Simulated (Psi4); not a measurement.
# One shape, several levels: quartet SrF

We compute a comparison of 5 runs (UHF/def2-TZVPP, U-wB97X-V/def2-TZVPP, UHSE06/def2-TZVPP, UTPSSh/def2-TZVPP, UCCSD/def2-TZVPP) of quartet SrF. 

Program for the calculation: Psi4 1.11.

### Step 1. The structure to begin with

SrF: 2 atoms, total charge 0, spin state quartet. As SMILES of the parent species, `[F][Sr]`. Geometry: relaxed at PBE0-D4/def2-TZVP. That shape belongs to the parent species and isn't relaxed for this state.

Bond lengths: F1–Sr2 2.082 Å.

### Step 2. Energy and gradient at UHF/def2-TZVPP (core potential) (run 1)

The input, job.inp:

```
memory 2200 MB

molecule molecule1 {
  0 4
  F      0.000000     0.000000    -0.069330
  Sr     0.000000     0.000000     2.012350
  symmetry c1
  no_reorient
  no_com
}

set basis def2-TZVPP
set reference uhf
set puream true
set e_convergence 1e-09
set d_convergence 1e-08
set scf_type pk
set maxiter 100

result, w = gradient('scf', return_wfn=True)
oeprop(w, 'MAYER_INDICES', 'MULLIKEN_CHARGES', 'QUADRUPOLE')
```

Started as:

```console
$ psi4 job.inp job.out -n 1
```

job.out:

```text
[...]
    !!!  WARNING: ECP capability is in beta. Please check occupations closely.  !!!
[...]
  Running in c1 symmetry.
[...]
  Nuclear repulsion =   22.878611967401330
[...]
  Multiplicity = 4
[...]
  Nalpha       = 11
  Nbeta        = 8
[...]
    Number of basis functions: 71
[...]
   @UHF iter   1:  -129.61234869047081   -2.22129e-01   3.38591e-03 ADIIS/DIIS
[...]
   @UHF iter  15:  -129.66976629413890   -7.67386e-12   5.29124e-09 DIIS
[...]
   @S^2 Observed:                3.754369478E+00
[...]
    Orbital Energies [Eh]
    ---------------------
    Alpha Occupied:
       1A    -26.555425     2A     -2.008007     3A     -1.834915
       4A     -1.184998     5A     -1.141095     6A     -1.138733
       7A     -0.967540     8A     -0.883861     9A     -0.883718
      10A     -0.232236    11A     -0.141805
    Alpha Virtual:
      12A      0.004497    13A      0.015491    14A      0.047159
      15A      0.048749    16A      0.059866    17A      0.067288
      18A      0.067828    19A      0.101714    20A      0.149113
      21A      0.156443    22A      0.164612    23A      0.166090
      24A      0.173709    25A      0.175506    26A      0.175557
[...]
  @UHF Final Energy:  -129.66976629413890
   => Energetics <=
    Nuclear Repulsion Energy =             22.8786119674013300
    One-Electron Energy =                -232.9299451406074866
    Two-Electron Energy =                  80.3815668790672646
    Total Energy =                       -129.6697662941388955
  UHF NO Occupations:
  HONO-2 :    9  A 1.0000000
  HONO-1 :   10  A 1.0000000
[...]
  -Total Gradient:
     Atom            X                  Y                   Z
    ------   -----------------  -----------------  -----------------
       1        0.000000017396    -0.000000027519     0.076898153306
       2       -0.000000017396     0.000000027519    -0.076898153306
[...]
 Multipole Moments:
 ------------------------------------------------------------------------------------
     Multipole            Electronic (a.u.)      Nuclear  (a.u.)        Total (a.u.)
 ------------------------------------------------------------------------------------
 L = 1.  Multiply by 2.5417464519 to convert [e a0] to [Debye]
 Dipole X            :         -0.0000021            0.0000000           -0.0000021
 Dipole Y            :          0.0000034            0.0000000            0.0000034
 Dipole Z            :        -37.9297148           36.8487713           -1.0809435
 Magnitude           :                                                    1.0809435
 L = 2.  Multiply by 1.3450342976 to convert [e a0^2] to [Debye ang]
 Quadrupole XX       :        -30.0321053            0.0000000          -30.0321053
 Quadrupole XY       :          8.1135608            0.0000000            8.1135608
[...]
  Mulliken Charges: (a.u.)
   Center  Symbol    Alpha    Beta     Spin     Total
       1     F     4.96809  4.00401  0.96408  0.02790
       2    SR     6.03191  3.99599  2.03592 -0.02790
   Total alpha = 11.00000, Total beta =  8.00000, Total charge =  0.00000
  Mayer Bond Indices:
  Total Bond Index:
  Irrep: 1 Size: 2 x 2
                 1                   2
[...]
```

It took 8.1 s on 1 thread of Intel Xeon at 2.50GHz (Skylake/Cascade Lake), shared host; peak memory 0.25 GiB.

### Step 3. The energy at U-wB97X-V/def2-TZVPP (core potential) (run 2)

The input, fsr.inp:

```
memory 2200 mb

molecule {
  0 4
  F
  Sr 1 r2

  r2 = 2.08168
  symmetry c1
  no_reorient
  no_com
}

set {
  basis def2-TZVPP
  reference uks
  puream true
  e_convergence 1e-09
  d_convergence 1e-08
  scf_type pk
  dft_radial_points 99
  dft_spherical_points 590
  maxiter 100
}

e, wfn = energy("wb97x-v", return_wfn=True)
print_variables()
```

Started as:

```console
$ psi4 -i fsr.inp -o fsr.out -n 1
```

fsr.out:

```text
[...]
    !!!  WARNING: ECP capability is in beta. Please check occupations closely.  !!!
[...]
  Running in c1 symmetry.
[...]
  Nuclear repulsion =   22.878611967401330
[...]
  Multiplicity = 4
[...]
  Nalpha       = 11
  Nbeta        = 8
[...]
    Number of basis functions: 71
[...]
   @UKS iter   1:  -130.27363383485246   -6.72264e-02   2.09209e-03 DIIS/ADIIS
[...]
   @UKS iter  61:  -130.29660012893615   -5.57066e-12   6.64993e-09 DIIS
[...]
   @S^2 Observed:                3.751828655E+00
[...]
    Orbital Energies [Eh]
    ---------------------
    Alpha Occupied:
       1A    -25.003969     2A     -1.784706     3A     -1.516666
       4A     -1.074155     5A     -1.054657     6A     -1.048266
       7A     -0.807409     8A     -0.737633     9A     -0.736215
      10A     -0.233704    11A     -0.142067
    Alpha Virtual:
      12A      0.003167    13A      0.012740    14A      0.032433
      15A      0.034450    16A      0.043593    17A      0.050554
      18A      0.057870    19A      0.094816    20A      0.132643
      21A      0.137073    22A      0.141941    23A      0.143822
      24A      0.144410    25A      0.147824    26A      0.148914
[...]
  @UKS Final Energy:  -130.29660012893615
   => Energetics <=
    Nuclear Repulsion Energy =             22.8786119674013300
    One-Electron Energy =                -233.0248833833439903
    Two-Electron Energy =                  89.6983976774880603
    DFT Exchange-Correlation Energy =      -9.9252929243990913
    Empirical Dispersion Energy =           0.0000000000000000
    VV10 Nonlocal Energy =                  0.0765665339175551
    Total Energy =                       -130.2966001289361486
[...]
 Multipole Moments:
 ------------------------------------------------------------------------------------
     Multipole            Electronic (a.u.)      Nuclear  (a.u.)        Total (a.u.)
 ------------------------------------------------------------------------------------
 L = 1.  Multiply by 2.5417464519 to convert [e a0] to [Debye]
 Dipole X            :         -0.0000055            0.0000000           -0.0000055
 Dipole Y            :         -0.0000001            0.0000000           -0.0000001
 Dipole Z            :         20.9374989          -22.1214492           -1.1839504
 Magnitude           :                                                    1.1839504
[...]
```

Wall time 1.9 min (1 thread of Intel Xeon at 2.50GHz (Skylake/Cascade Lake), shared host); peak memory 0.48 GiB.

Run 3 isn't shown in full; the table further down has it.

### Step 4. The energy at UTPSSh/def2-TZVPP (core potential) (run 4)

The input, job.py:

```python
import psi4

psi4.set_memory(2200000000)
psi4.set_num_threads(1)
psi4.set_output_file('run.log', False)

mol = psi4.geometry("""
0 4
F      0.000000     0.000000    -0.069330
Sr     0.000000     0.000000     2.012350
units angstrom
symmetry c1
no_reorient
no_com
""")

options = {'basis': 'def2-TZVPP', 'reference': 'uks', 'puream': True, 'e_convergence': 1e-09, 'd_convergence': 1e-08, 'scf_type': 'pk', 'dft_radial_points': 99, 'dft_spherical_points': 590, 'maxiter': 100}
psi4.set_options(options)

result = psi4.energy("tpssh")
print(f'total energy {result:.8f} hartree = {result * 27.211386:.5f} eV')
```

Started as:

```console
$ python job.py
```

run.log:

```text
[...]
    !!!  WARNING: ECP capability is in beta. Please check occupations closely.  !!!
[...]
  Running in c1 symmetry.
[...]
  Nuclear repulsion =   22.878611967401330
[...]
  Multiplicity = 4
[...]
  Nalpha       = 11
  Nbeta        = 8
[...]
    Number of basis functions: 71
[...]
   @UKS iter   1:  -130.33243996714779   -5.28596e-03   2.11514e-03 DIIS/ADIIS
[...]
   @UKS iter  22:  -130.34121258935073    5.05338e-11   9.89837e-09 DIIS
[...]
   @S^2 Observed:                3.751843138E+00
[...]
    Orbital Energies [Eh]
    ---------------------
    Alpha Occupied:
       1A    -24.846083     2A     -1.619600     3A     -1.361503
       4A     -0.931368     5A     -0.913132     6A     -0.907496
       7A     -0.671396     8A     -0.589780     9A     -0.588735
      10A     -0.152279    11A     -0.077991
    Alpha Virtual:
      12A     -0.054861    13A     -0.053770    14A     -0.053711
      15A     -0.042958    16A     -0.040955    17A     -0.037605
      18A     -0.009057    19A      0.037430    20A      0.060377
      21A      0.063890    22A      0.067526    23A      0.069674
      24A      0.075820    25A      0.079905    26A      0.080774
[...]
  @UKS Final Energy:  -130.34121258935073
   => Energetics <=
    Nuclear Repulsion Energy =             22.8786119674013300
    One-Electron Energy =                -233.1728519080534454
    Two-Electron Energy =                  93.2119130137193110
    DFT Exchange-Correlation Energy =     -13.2588856624179279
    Empirical Dispersion Energy =           0.0000000000000000
    VV10 Nonlocal Energy =                  0.0000000000000000
    Total Energy =                       -130.3412125893507323
[...]
 Multipole Moments:
 ------------------------------------------------------------------------------------
     Multipole            Electronic (a.u.)      Nuclear  (a.u.)        Total (a.u.)
 ------------------------------------------------------------------------------------
 L = 1.  Multiply by 2.5417464519 to convert [e a0] to [Debye]
 Dipole X            :         -0.0001811            0.0000000           -0.0001811
 Dipole Y            :          0.0003498            0.0000000            0.0003498
 Dipole Z            :        -38.1713199           36.8487713           -1.3225486
 Magnitude           :                                                    1.3225487
[...]
```

Standard output:

```text
total energy -130.34121259 hartree = -3546.76505 eV
```

Run time: 52 s. Hardware: 1 thread of Intel Xeon at 2.50GHz (Skylake/Cascade Lake), shared host; peak memory 0.75 GiB.

### Step 5. The energy at UCCSD/def2-TZVPP (core potential) (run 5)

The input, fsr.py:

```python
import psi4

psi4.set_memory(2200000000)
psi4.set_num_threads(1)
psi4.core.set_output_file('output.dat', False)

molecule = psi4.geometry("""
0 4
F      0.000000     0.000000    -0.069330
Sr     0.000000     0.000000     2.012350
symmetry c1
no_reorient
no_com
""")

psi4.set_options({
    'reference': 'uhf',
    'puream': True,
    'e_convergence': 1e-09,
    'd_convergence': 1e-08,
    'scf_type': 'pk',
    'num_frozen_docc': 1,
    'maxiter': 100,
})

result = psi4.energy("ccsd/def2-TZVPP")
print(f'total energy {result:.8f} hartree = {result * 27.211386:.5f} eV')
for k, v in sorted(psi4.core.scalar_variables().items()):
    print(f'{k:45s} {v:18.10f}')
```

Started as:

```console
$ python fsr.py
```

output.dat:

```text
[...]
    !!!  WARNING: ECP capability is in beta. Please check occupations closely.  !!!
[...]
  Running in c1 symmetry.
[...]
  Nuclear repulsion =   22.878611967401330
[...]
  Multiplicity = 4
[...]
  Nalpha       = 11
  Nbeta        = 8
[...]
    Number of basis functions: 71
[...]
   @UHF iter   1:  -129.61234869047081   -2.22129e-01   3.38591e-03 DIIS/ADIIS
[...]
   @UHF iter  15:  -129.66976629413890   -7.67386e-12   5.29124e-09 DIIS
[...]
   @S^2 Observed:                3.754369478E+00
[...]
    Orbital Energies [Eh]
    ---------------------
    Alpha Occupied:
       1A    -26.555425     2A     -2.008007     3A     -1.834915
       4A     -1.184998     5A     -1.141095     6A     -1.138733
       7A     -0.967540     8A     -0.883861     9A     -0.883718
      10A     -0.232236    11A     -0.141805
    Alpha Virtual:
      12A      0.004497    13A      0.015491    14A      0.047159
      15A      0.048749    16A      0.059866    17A      0.067288
      18A      0.067828    19A      0.101714    20A      0.149113
      21A      0.156443    22A      0.164612    23A      0.166090
      24A      0.173709    25A      0.175506    26A      0.175557
[...]
  @UHF Final Energy:  -129.66976629413890
   => Energetics <=
    Nuclear Repulsion Energy =             22.8786119674013300
    One-Electron Energy =                -232.9299451406074866
    Two-Electron Energy =                  80.3815668790672646
    Total Energy =                       -129.6697662941388955
  UHF NO Occupations:
  HONO-2 :    9  A 1.0000000
  HONO-1 :   10  A 1.0000000
[...]
 Multipole Moments:
 ------------------------------------------------------------------------------------
     Multipole            Electronic (a.u.)      Nuclear  (a.u.)        Total (a.u.)
 ------------------------------------------------------------------------------------
 L = 1.  Multiply by 2.5417464519 to convert [e a0] to [Debye]
 Dipole X            :         -0.0000021            0.0000000           -0.0000021
 Dipole Y            :          0.0000034            0.0000000            0.0000034
 Dipole Z            :        -37.9297148           36.8487713           -1.0809435
 Magnitude           :                                                    1.0809435
[...]
      * MP2 total energy                      = -130.053251484853689
[...]
      * CCSD total energy                     = -130.079334855355114
```

On the terminal:

```text
total energy -130.07933486 hartree = -3539.63899 eV
CC D1 DIAGNOSTIC                                    0.0000000000
CC D2 DIAGNOSTIC                                    0.0000000000
CC NEW D1 DIAGNOSTIC                                0.0000000000
CC T1 DIAGNOSTIC                                    0.0194145860
CCSD CORRELATION ENERGY                            -0.4095685612
CCSD DOUBLES ENERGY                                -0.4095685612
CCSD ITERATIONS                                    23.0000000000
CCSD OPPOSITE-SPIN CORRELATION ENERGY              -0.3106303525
CCSD SAME-SPIN CORRELATION ENERGY                  -0.0989382087
CCSD SINGLES ENERGY                                 0.0000000000
CCSD TOTAL ENERGY                                -130.0793348554
CURRENT CORRELATION ENERGY                         -0.4095685612
CURRENT ENERGY                                   -130.0793348554
CURRENT REFERENCE ENERGY                         -129.6697662941
DD SOLVATION ENERGY                                 0.0000000000
HF KINETIC ENERGY                                 109.1696804157
HF POTENTIAL ENERGY                              -238.8394467098
HF TOTAL ENERGY                                  -129.6697662941
HF VIRIAL RATIO                                     2.1877818621
MP2 CORRELATION ENERGY                             -0.3834851907
MP2 DOUBLES ENERGY                                 -0.3834851907
MP2 OPPOSITE-SPIN CORRELATION ENERGY               -0.2827064541
MP2 SAME-SPIN CORRELATION ENERGY                   -0.1007787366
MP2 SINGLES ENERGY                                 -0.0000000000
MP2 TOTAL ENERGY                                 -130.0532514849
NUCLEAR REPULSION ENERGY                           22.8786119674
ONE-ELECTRON ENERGY                              -232.9299451406
PCM POLARIZATION ENERGY                             0.0000000000
PE ENERGY                                           0.0000000000
SCF ITERATION ENERGY                             -129.6697662941
SCF ITERATIONS                                     15.0000000000
SCF TOTAL ENERGY                                 -129.6697662941
TWO-ELECTRON ENERGY                                80.3815668791
```

Run time: 2.5 min. Hardware: 1 thread of Intel Xeon at 2.50GHz (Skylake/Cascade Lake), shared host; peak memory 0.47 GiB.

### Step 6. Overview of the runs

```tsv
run	level	task	integration grid	energy (Eh)	dipole moment (D)	HOMO energy (eV)	⟨S²⟩	wall time
1	UHF/def2-TZVPP (core potential)	gradient	–	-129.669766	2.75	-3.86	3.754	8.1 s
2	U-wB97X-V/def2-TZVPP (core potential)	energy	99 radial × 590 angular	-130.296600	3.01	-3.87	3.752	1.9 min
3	UHSE06/def2-TZVPP (core potential)	gradient	99 radial × 590 angular	-130.262411	3.31	-2.12	3.752	42 s
4	UTPSSh/def2-TZVPP (core potential)	energy	99 radial × 590 angular	-130.341213	3.36	-2.12	3.752	52 s
5	UCCSD/def2-TZVPP (core potential)	energy	–	-130.079335	–	-3.86	3.754	2.5 min
```

### Step 7. Outcome

| quantity | value |
| --- | --- |
| run 5: total energy | -130.07933 Eh |
| run 5: HOMO energy (Hartree–Fock orbitals) (highest over α and β) | -3.86 eV |
| run 5: LUMO energy (Hartree–Fock orbitals) (lowest over α and β) | -2.88 eV |
| run 5: correlation energy (1 core orbital frozen) | -409.6 mEh |
| run 5: ⟨S²⟩ of the reference determinant | 3.754 |
| run 5: T1 diagnostic | 0.019 |

Over runs 1, 2, 3, 4 the dipole moment (its size) runs from 2.75 D (UHF/def2-TZVPP) to 3.36 D (UTPSSh/def2-TZVPP). Totals of different functionals can't be ranked against each other. All runs together took 6.1 min, the longest 2.5 min.
